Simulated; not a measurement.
**GdO (zincblende): one cell, many starting occupations (series 2)**

DFT+U has many self-consistent solutions. How far apart do the states of GdO (zincblende) lie when only the starting occupations change? Cell and atoms stay fixed. The start comes from a prototype table, not from a measured structure.

Computed with an electronic-structure code (DFT r²SCAN+U (U_eff = 1 eV on Gd f), plane waves, PAW, no spin–orbit coupling unless a run says so, unless a step's input says otherwise).

## Step 1: The system as given

Symmetry: F-43m, No. 216, cubic system. The conventional cell has a = 5.400 Å, b = 5.400 Å, c = 5.400 Å, α = 90.00°, β = 90.00°, γ = 90.00°. Around Gd (site symmetry -43m) lie 4 O at 2.34 Å. Around O (site symmetry -43m) lie 4 Gd at 2.34 Å.

Coordinates:

```
Gd O
1.0
     0.00000    2.70000    2.70000
     2.70000    0.00000    2.70000
     5.40000    5.40000    0.00000
Gd O
2 2
Cartesian
  0.0000 0.0000 0.0000
  2.7000 2.7000 0.0000
  1.3500 1.3500 1.3500
  4.0500 4.0500 1.3500
```

Magnetic order typed: antiferromagnetic, doubled cell 0 0 1/2.

The runs: random orbitals: single harmonics, second filling; random orbitals: fully mixed, first filling; random orbitals: single harmonics, first filling; random orbitals: fully mixed, one electron more.

An earlier series on this cell reached its lowest free state from «from atoms, symmetry kept, no search», perhaps among other starts.

## Step 2: Random orbitals: single harmonics, second filling

The input, input.yaml:

```yaml
crystal:
  lattice:
    - [0.0, 2.7, 2.7]
    - [2.7, 0.0, 2.7]
    - [5.4, 5.4, 0.0]
  atoms:
    - { symbol: Gd, position: [0.0, 0.0, 0.0], spin: 5.0 }
    - { symbol: O, position: [0.25, 0.25, 0.125] }
    - { symbol: Gd, position: [0.0, 0.0, 0.5], spin: -3.0 }
    - { symbol: O, position: [0.25, 0.25, 0.625] }
basis:
  ecutwfc: 500
  ecutrho_ratio: 4
kpoints:
  mp_grid: { grid: [6, 6, 6] }
hamiltonian:
  xc: r2scan
  hubbard:
    sites:
      - { site: 0, l: f, u_eff: 1.0, starting_ns: [{ spin: up, occupation_matrix: s0up }, { spin: down, occupation_matrix: s0down }] }
      - { site: 2, l: f, u_eff: 1.0, starting_ns: [{ spin: up, occupation_matrix: s2up }, { spin: down, occupation_matrix: s2down }] }
    occupation_matrices:
      s0up:
        matrix:
          - [0.02, 0.0, 0.0, 0.0, 0.0, 0.0, 0.0]
          - [0.0, 0.97, 0.0, 0.0, 0.0, 0.0, 0.0]
          - [0.0, 0.0, 0.97, 0.0, 0.0, 0.0, 0.0]
          - [0.0, 0.0, 0.0, 0.97, 0.0, 0.0, 0.0]
          - [0.0, 0.0, 0.0, 0.0, 0.97, 0.0, 0.0]
          - [0.0, 0.0, 0.0, 0.0, 0.0, 0.97, 0.0]
          - [0.0, 0.0, 0.0, 0.0, 0.0, 0.0, 0.97]
      s0down:
        matrix:
          - [0.02, 0.0, 0.0, 0.0, 0.0, 0.0, 0.0]
          - [0.0, 0.97, 0.0, 0.0, 0.0, 0.0, 0.0]
          - [0.0, 0.0, 0.02, 0.0, 0.0, 0.0, 0.0]
          - [0.0, 0.0, 0.0, 0.02, 0.0, 0.0, 0.0]
          - [0.0, 0.0, 0.0, 0.0, 0.02, 0.0, 0.0]
          - [0.0, 0.0, 0.0, 0.0, 0.0, 0.02, 0.0]
          - [0.0, 0.0, 0.0, 0.0, 0.0, 0.0, 0.02]
      s2up:
        matrix:
          - [0.02, 0.0, 0.0, 0.0, 0.0, 0.0, 0.0]
          - [0.0, 0.97, 0.0, 0.0, 0.0, 0.0, 0.0]
          - [0.0, 0.0, 0.02, 0.0, 0.0, 0.0, 0.0]
          - [0.0, 0.0, 0.0, 0.02, 0.0, 0.0, 0.0]
          - [0.0, 0.0, 0.0, 0.0, 0.02, 0.0, 0.0]
          - [0.0, 0.0, 0.0, 0.0, 0.0, 0.02, 0.0]
          - [0.0, 0.0, 0.0, 0.0, 0.0, 0.0, 0.97]
      s2down:
        matrix:
          - [0.97, 0.0, 0.0, 0.0, 0.0, 0.0, 0.0]
          - [0.0, 0.97, 0.0, 0.0, 0.0, 0.0, 0.0]
          - [0.0, 0.0, 0.97, 0.0, 0.0, 0.0, 0.0]
          - [0.0, 0.0, 0.0, 0.02, 0.0, 0.0, 0.0]
          - [0.0, 0.0, 0.0, 0.0, 0.97, 0.0, 0.0]
          - [0.0, 0.0, 0.0, 0.0, 0.0, 0.97, 0.0]
          - [0.0, 0.0, 0.0, 0.0, 0.0, 0.0, 0.02]
    ns_hold: { iters: 5 }
scf:
  occupations: { method: gaussian, width: 0.05 }
  lower_state_search: "off"
  max_iter: 150
output:
  forces: true
  stress: true
  eigenvalues: true
  populations: true
  hubbard: { sites: [{ site: 0, l: f }, { site: 2, l: f }] }
magnetization:
  spin_polarized: true
```

The typed matrices put 0.97 on the chosen orbitals and 0.02 on the others, and are held for 5 cycles.

Run with:

```bash
> dft run input.yaml --threads 4 --pin off --max-ram 6144MiB --backend cpu --events-out ev --progress --plain --runs-dir out
```

The program printed:

```text
Warning: crystal.symmetry: narrowed to the stabiliser of the occupation matrices — unitary ops 6 → 1; lowered by the specified shells (site 0, l: f), (site 2, l: f); largest admitted image defect 4.4e-16, smallest excluded 9.5e-1 — at a splitting's scale: the group the occupation matrices' own texture admits
Warning: RAYON_NUM_THREADS=4 ignored (pool sized by the plan → 4); use --threads N
Gd: projections on atomic orbitals take those of the free atom [Kr 4d10] 4f7 5s2 5p6 5d1 6s2, of charge +0.00 (hamiltonian.pseudopotentials.projection_atoms); the dataset's partial waves leave at most 2.5e-4 of an orbital's norm unspanned inside its sphere
O: projections on atomic orbitals take those of the free atom [He] 2s2 2p4, of charge +0.00 (hamiltonian.pseudopotentials.projection_atoms); the dataset's partial waves leave at most 1.9e-8 of an orbital's norm unspanned inside its sphere
band count auto-derived: 36, from the close of a first SCF at 34 (N_el = 48.0; filled up to band 24; 34 by the electrons, moments and atoms)
Engine: dft, aarch64-unknown-linux-gnu
Pseudopotentials: kind: paw
Pseudopotential: Gd, paw, valence charge 18, recommended cutoff 500 eV (meta_gga), Gd.paw
Pseudopotential: O, paw, valence charge 6, recommended cutoff 500 eV (meta_gga), O.paw
Functional definition: r2SCAN
  parameter k0 = 0.174
  parameter k1 = 0.065
  parameter a1 = 4.9479
  exchange = r2scan_x(k0 = k0, k1 = k1, a1 = a1)
  correlation = r2scan_c
Crystal: 4 atoms, lattice volume = 78.732 Å³
Basis set: ecut = 500 eV, 1973 PW (Γ), exchange–correlation on 120×120×240 points (64 copies of the dense FFT grid, shifted against one another)
Bands: 34, of which v1, the nominal top of the filled ones, is band 24 counted from 1 (23 counted from 0)
Symmetry: 1 space group operations
k-points: 112 of 216 (time reversal used)
Non-local potential: Gd, projectors of the file, l = 0: 3, l = 1: 2, l = 2: 2, l = 3: 3
Non-local potential: O, projectors of the file, l = 0: 2, l = 1: 2, l = 2: 1
PAW form: soft (Blöchl's): semilocal exchange-correlation on the pseudo side does not see the compensation charge
PAW frozen core: Gd, regenerated for the run's functional (the file was generated under x = pbe(κ = 0.804, μ = 0.2195149727645171), c = pbe(β = 0.06672455060314922))
PAW frozen core: O, regenerated for the run's functional (the file was generated under x = pbe(κ = 0.804, μ = 0.2195149727645171), c = pbe(β = 0.06672455060314922))
PAW one-centre angular grid: Gd, 2702 points (default); XC on 224 Gauss nodes
PAW one-centre angular grid: O, 302 points (default); XC on 160 Gauss nodes
Initial density: superposition of atomic densities (chi_scale 0.1, normalization cell, long waves kept (reshape's long-wave potential 0.00 eV rms))
Starting moments: Σ|m| = 8 μB on 2 of 4 sites
Initial wavefunctions: pseudopotential atomic-orbital guess
Functional: x = r2scan, c = r2scan; τ floored in thin density (d = 2e-4 eV/Å³)
SCF iter   1: F=—  HF=-19824.805335 eV  |F-HF|=—  |Δ(HF+E_count)|=         —  Δρ=3.44e-1 (↑2.30e-1 ↓3.44e-1)  dr2=4.05e1  dr2_τ=2.87e-1  dr2_m=5.41e1  M=2.000 μB ∫|m|=12.137 μB  β_m=1.00  ethr=3.10e-3  ⟨swp⟩=5.1  Hψ=26301  notcnv=0
preconditioner: auto → Resta (q_TF=auto, 2.512 Å⁻¹)  ε∞=7.9  [insulator: Δε(μ)=0.415 eV  Ē_g=10.554 eV  σ=0.050 eV  W_gap=1.00  n_scr=22 (ndim 8)  ℏωp=27.8 eV  f_vac=0.000  D(μ)=0.00/eV (n_scr^D=0)  ε∞_Penn≈7.9]
spin=Collinear: Resta preconditioning applied to the charge; magnetization (m = ρ↑ − ρ↓) channel mixes plain (no charge-response kernel on spin).
SCF iter   2: F=—  HF=-19834.560674 eV  |F-HF|=—  |Δ(HF+E_count)|=    9.76e0  Δρ=8.66e-1 (↑1.87e-1 ↓8.66e-1)  dr2=1.11e3  dr2_τ=4.50e-1  dr2_m=9.95e1  M=0.067 μB ∫|m|=1.701 μB  β_m=0.30  ethr=3.10e-3  ⟨swp⟩=5.6  Hψ=25626  notcnv=0  defer=615  κ⁻¹=1.0e0(r=1)
preconditioner: auto → Kerker (q_TF=auto, 2.512 Å⁻¹)  [metal: Δε(μ)=0.033 eV  Ē_g=13.077 eV  σ=0.050 eV  W_gap=0.36  n_scr=22 (ndim 8)  ℏωp=27.8 eV  f_vac=0.000  D(μ)=1.60/eV (n_scr^D=2)]
spin=Collinear: Kerker preconditioning applied to the charge; magnetization (m = ρ↑ − ρ↓) channel mixes plain (no charge-response kernel on spin).
[... 5 lines left out ...]
spin-set hold released at iteration 6 (site moments contracting): the magnetisation degrees of freedom join the quasi-Newton model from the next iteration; the mixer history was flushed
[... 15 lines left out ...]
SCF 1, on 34 bands, converged in 21 iterations: F = -19835.914688 eV; the run's SCF on all bands comes behind
The result of the SCF on 34 bands, without a stress, told ahead of the SCF on all bands, whose result is the run's:
SCF converged after 21 iterations
Magnetization: 0.0000 μB (24.0000 up, 24.0000 down)
Absolute magnetization: 15.4651 μB (∫|ρ↑−ρ↓|, with the PAW one-centre terms)
Spin contamination: 7.8425 ħ² per cell (⟨S²⟩ above its minimum at these occupations)
Per-site moments (μB) at R_I (Å): [(6.947224495697709, 0.9645357934649187), (-0.004204616854368603, 0.9645357934649187), (-6.9472226557481545, 0.9645357934649185), (0.004202612806451799, 0.9645357934649185)]
Free energy (F): -19835.914688 eV
Harris-Foulkes:  -19835.914688 eV  (|F-HF|=1.31e-8)
Internal energy: -19835.914688 eV  (E = F + TS)
E sigma→0 (E₀):  -19835.914688 eV
Fermi energy:    12.502988 eV
--- Per-component energies (eV) ---
  E_band       = -98.075228
  E_kinetic    = 1158.590406
  E_local      = -4966.276569  (includes V_loc(G=0)·N_el)
  E_nonlocal   = 664.573154
  E_hartree    = 2025.929983
  E_xc         = -600.419856
  E_vxc        = -780.660470  (∫ρ·V_xc dr)
  E_hubbard    = 0.070328  (on-site DFT+U / exact-exchange correction)
  E_vhub       = -6.916179  (the Hubbard potential's part of the band-sum identity)
  E_paw        = -13255.736012  (= ΣΔE_a)
  E_vpaw       = -263.582877  (= ΣTr[D̂ρ^β])
  E_aug_tail   = 0.002086  (compensation charges beyond the density's cutoff)
  E_vtau       = 44.340707  (kinetic-family band-sum trace: ∫τ·v_τ [+ j·A + Jᵃ·Aᵃ] dr)
  E_ewald      = -4863.262976
  E_core_change = 0.614769  (= ΣΔE_core)
  E_smearing   = -0.000000  (= −TS)
  E_closure    = 0.000000  (closes the sum)
  Σ components = -19835.914688   (vs F -19835.914688, Δ=0.00e0)
--- Specified on-site occupations, and those of the state reported ---
  electrons in the specified blocks: 13.8600 specified, 14.1135 found
  site 2 (l=f) ↓: largest change of an orbital's occupation 0.9795; electrons 4.8900 specified, 6.9925 found; spectral distance 1.3847
  site 0 (l=f) ↑: largest change of an orbital's occupation 0.9790; electrons 5.8400 specified, 6.9925 found; spectral distance 0.9797
  site 2 (l=f) ↑: largest change of an orbital's occupation 0.9652; electrons 2.0400 specified, 0.0642 found; spectral distance 1.3437
  site 0 (l=f) ↓: largest change of an orbital's occupation 0.9643; electrons 1.0900 specified, 0.0642 found; spectral distance 0.9359
--- Forces (eV/Å), atoms counted from 1 ---
  atom   1  Gd    -0.07377825    -0.07377382     0.07377801
  atom   2  O      0.07374331     0.07374394    -0.07374301
  atom   3  Gd    -0.07372000    -0.07372193     0.07372191
  atom   4  O      0.07374904     0.07374980    -0.07374902
  max |Σ_I F_I| component: 7.89e-6 eV/Å
--- Band table (eV; the first three rows and the last of 224) ---
[... 4 lines left out ...]
WARN, of that result alone: hamiltonian.hubbard: on 4 of 4 specified blocks the occupation matrix of this SCF's result fails the test of the specified filling. At site 0 ↑ (sites count from 0 in the list of atoms of the cell that this SCF solves) the least filled combination of the orbitals specified full has occupation 0.997, and the fullest combination of the orbitals specified empty has occupation 0.999; the filling counts as kept where the first is at least 0.75 and exceeds the second by more than 0.25. The same holds at site 0 ↓, site 2 ↑, site 2 ↓. The state of this SCF's result may not hold the specified filling, though these bounds can also misjudge a state that does. This warning does not say which state is lower in energy, or whether the specified filling is a self-consistent state at all; see hamiltonian.hubbard.sites[].starting_ns, Limitations, and scf.initial_density.shell_occupations in the input reference
Of that result alone: this state was not tested for a lower state beside it, because the mixer in use, unlike msr1, does not test its closes by its own steps (another_mixer; see scf.mixing.algorithm and scf.lower_state_search)
Bands: 36, of which v1, the nominal top of the filled ones, is band 24 counted from 1 (23 counted from 0)
Initial density: handed on by an earlier stage of this run
Starting moments: Σ|m| = 8 μB on 2 of 4 sites; this step starts from the density that it was given
[... 1 line left out ...]
SCF iter   1: F=-19835.914688 eV  HF=-19835.914688 eV  |F-HF|=1.19e-8  |Δ(HF+E_count)|=         —  Δρ=3.86e-6 (↑3.86e-6 ↓2.65e-6)  dr2=1.52e-8  dr2_τ=2.91e-10  dr2_m=3.09e-9  M=0.000 μB ∫|m|=15.463 μB  β_m=0.30  ethr=7.84e-8  ⟨swp⟩=4.1  Hψ=54774  notcnv=0
preconditioner: auto → Resta (q_TF=auto, 2.512 Å⁻¹)  ε∞=5.1  [insulator: Δε(μ)=0.595 eV  Ē_g=13.723 eV  σ=0.050 eV  W_gap=1.00  n_scr=22 (ndim 8)  ℏωp=27.8 eV  f_vac=0.024  D(μ)=0.00/eV (n_scr^D=0)  ε∞_Penn≈5.1]
spin=Collinear: Resta preconditioning applied to the charge; magnetization (m = ρ↑ − ρ↓) channel mixes plain (no charge-response kernel on spin).
SCF iter   2: F=-19835.914688 eV  HF=-19835.914688 eV  |F-HF|=6.93e-9  |Δ(HF+E_count)|=   3.11e-9  Δρ=3.30e-6 (↑3.30e-6 ↓2.30e-6)  dr2=1.53e-8  dr2_τ=1.86e-10  dr2_m=8.43e-10  M=0.000 μB ∫|m|=15.463 μB  ethr=3.17e-11  ⟨swp⟩=4.8  Hψ=36503  notcnv=0
WARN: hamiltonian.hubbard: on 4 of 4 specified blocks the occupation matrix of this SCF's result fails the test of the specified filling. At site 0 ↑ (sites count from 0 in the list of atoms of the cell that this SCF solves) the least filled combination of the orbitals specified full has occupation 0.997, and the fullest combination of the orbitals specified empty has occupation 0.999; the filling counts as kept where the first is at least 0.75 and exceeds the second by more than 0.25. The same holds at site 0 ↓, site 2 ↑, site 2 ↓. The state of this SCF's result may not hold the specified filling, though these bounds can also misjudge a state that does. This warning does not say which state is lower in energy, or whether the specified filling is a self-consistent state at all; see hamiltonian.hubbard.sites[].starting_ns, Limitations, and scf.initial_density.shell_occupations in the input reference
SCF 2 converged in 2 iterations: F = -19835.914688 eV  dr2 = 1.53e-8
this state was not tested for a lower state beside it, because the mixer in use, unlike msr1, does not test its closes by its own steps (another_mixer; see scf.mixing.algorithm and scf.lower_state_search)
SCF converged after 23 iterations (21 of them on 34 bands)
Magnetization: 0.0000 μB (24.0000 up, 24.0000 down)
Absolute magnetization: 15.4651 μB (∫|ρ↑−ρ↓|, with the PAW one-centre terms)
Spin contamination: 7.8425 ħ² per cell (⟨S²⟩ above its minimum at these occupations)
Per-site moments (μB) at R_I (Å): [(6.9472237891311615, 0.9645357934649187), (-0.0042046010327259796, 0.9645357934649187), (-6.947222407312776, 0.9645357934649185), (0.004202614513713405, 0.9645357934649185)]
Free energy (F): -19835.914688 eV
Harris-Foulkes:  -19835.914688 eV  (|F-HF|=6.93e-9)
Internal energy: -19835.914688 eV  (E = F + TS)
E sigma→0 (E₀):  -19835.914688 eV
Fermi energy:    12.502976 eV
--- Per-component energies (eV) ---
  E_band       = -98.076402
  E_kinetic    = 1158.590454
  E_local      = -4966.278561  (includes V_loc(G=0)·N_el)
  E_nonlocal   = 664.573414
  E_hartree    = 2025.931609
  E_xc         = -600.419870
  E_vxc        = -780.660484  (∫ρ·V_xc dr)
  E_hubbard    = 0.070330  (on-site DFT+U / exact-exchange correction)
  E_vhub       = -6.916156  (the Hubbard potential's part of the band-sum identity)
  E_paw        = -13255.735943  (= ΣΔE_a)
  E_vpaw       = -263.584725  (= ΣTr[D̂ρ^β])
  E_aug_tail   = 0.002086  (compensation charges beyond the density's cutoff)
  E_vtau       = 44.340710  (kinetic-family band-sum trace: ∫τ·v_τ [+ j·A + Jᵃ·Aᵃ] dr)
  E_ewald      = -4863.262976
  E_core_change = 0.614769  (= ΣΔE_core)
  E_smearing   = -0.000000  (= −TS)
  E_closure    = -0.000000  (closes the sum)
  Σ components = -19835.914688   (vs F -19835.914688, Δ=0.00e0)
--- Specified on-site occupations, and those of the state reported ---
  electrons in the specified blocks: 13.8600 specified, 14.1135 found
  site 2 (l=f) ↓: largest change of an orbital's occupation 0.9795; electrons 4.8900 specified, 6.9925 found; spectral distance 1.3847
  site 0 (l=f) ↑: largest change of an orbital's occupation 0.9790; electrons 5.8400 specified, 6.9925 found; spectral distance 0.9797
  site 2 (l=f) ↑: largest change of an orbital's occupation 0.9652; electrons 2.0400 specified, 0.0642 found; spectral distance 1.3437
  site 0 (l=f) ↓: largest change of an orbital's occupation 0.9643; electrons 1.0900 specified, 0.0642 found; spectral distance 0.9359
--- Forces (eV/Å), atoms counted from 1 ---
  atom   1  Gd    -0.07376623    -0.07376332     0.07376693
  atom   2  O      0.07374411     0.07374448    -0.07374370
  atom   3  Gd    -0.07373706    -0.07373790     0.07373921
  atom   4  O      0.07374853     0.07374927    -0.07374854
  max |Σ_I F_I| component: 1.39e-5 eV/Å
--- Stress (GPa, compression-positive) ---
       -2.433270       0.346670      -0.346659
        0.346670      -2.433259      -0.346666
       -0.346659      -0.346665      -2.433274
  P = ⅓ Tr σ = -2.4333 GPa (-24.333 kbar)
--- Band table (eV; the first three rows and the last of 224) ---
[... 4 lines left out ...]
Occupation matrices written to <dir>
--- Löwdin populations: 4 sites ---
  site symbol       q [e]    m [muB]
     0     Gd     17.2207     7.4097
     1      O      6.6714     0.0249
     2     Gd     17.2207    -7.4097
     3      O      6.6714    -0.0249
  spilling = 0.004499 (of n_electrons = 48.000000)
--- Occupation matrices: 2 shells (run DFT+U table (all-electron-ortho-atomic); ε = 5.55e-3) ---
  Gd0 f_4F: site group Td (-43m); on the run's cell C3v (3m)
  Gd0 f_4F up     Tr n = 6.9925  λ = 0.997 0.999 0.999 0.999 0.999 0.999 0.999  [7× z3 0.14 (T1 0.43) T1(0.43)/E(0.57)]
  Gd0 f_4F dn     Tr n = 0.0642  λ = 0.004 0.004 0.005 0.006 0.006 0.006 0.035  [6× z(x2-y2) 0.17 (T1 0.50) T1(0.50)/E(0.67) | xyz 0.85 (A1 0.85) A1(0.85)/A1(1.00)]
  specified occupation → Gd0 f_4F up: matrix, ‖Δ‖_F = 0.9816, Tr Δ = -1.1525, displaced = 0.5763, d_λ = 0.9797; orbital distance = 0.9258
  specified occupation → Gd0 f_4F dn: matrix, ‖Δ‖_F = 0.9650, Tr Δ = +1.0258, displaced = 0.5271, d_λ = 0.9359; orbital distance = 1.4005
  Gd2 f_4F: site group Td (-43m); on the run's cell C3v (3m)
  Gd2 f_4F up     Tr n = 0.0642  λ = 0.004 0.004 0.005 0.006 0.006 0.006 0.035  [6× z(x2-y2) 0.17 (T1 0.50) T1(0.50)/E(0.67) | xyz 0.85 (A1 0.85) A1(0.85)/A1(1.00)]
  Gd2 f_4F dn     Tr n = 6.9925  λ = 0.997 0.999 0.999 0.999 0.999 0.999 0.999  [7× z3 0.14 (T1 0.43) T1(0.43)/E(0.57)]
  specified occupation → Gd2 f_4F up: matrix, ‖Δ‖_F = 1.3642, Tr Δ = +1.9758, displaced = 1.0012, d_λ = 1.3437; orbital distance = 1.5538
  specified occupation → Gd2 f_4F dn: matrix, ‖Δ‖_F = 1.3865, Tr Δ = -2.1025, displaced = 1.0513, d_λ = 1.3847; orbital distance = 1.1952
  Tr n, λ and their labels are of the run-group-symmetrised matrices; stabiliser: 12 of 24 elements of G0×{1,Θ} (closed), max defect 5.7e-7 at τ = 1.2e-3
```

Wall time 1.9 min (4 threads of Arm Neoverse V1, shared host); peak memory 1.2 GiB.

It ends with a gap on the mesh of 0.59 eV, pressure -2.4 GPa, moments in spheres Gd 6.95, -6.95 μB, largest force component 0.07 eV/Å, 1 symmetry operation imposed. The program reports that the typed filling wasn't kept.

How the shells are filled (orbitals counted by the eigenvalues of the occupation matrices):

| shell | channel | electrons | over 0.8 | 0.2 to 0.8 | under 0.2 |
| --- | --- | --- | --- | --- | --- |
| Gd 4f (atom 1) | up | 6.99 | 7 | 0 | 0 |
| Gd 4f (atom 1) | down | 0.06 | 0 | 0 | 7 |
| Gd 4f (atom 3) | up | 0.06 | 0 | 0 | 7 |
| Gd 4f (atom 3) | down | 6.99 | 7 | 0 | 0 |

[end of part 1 of 4]
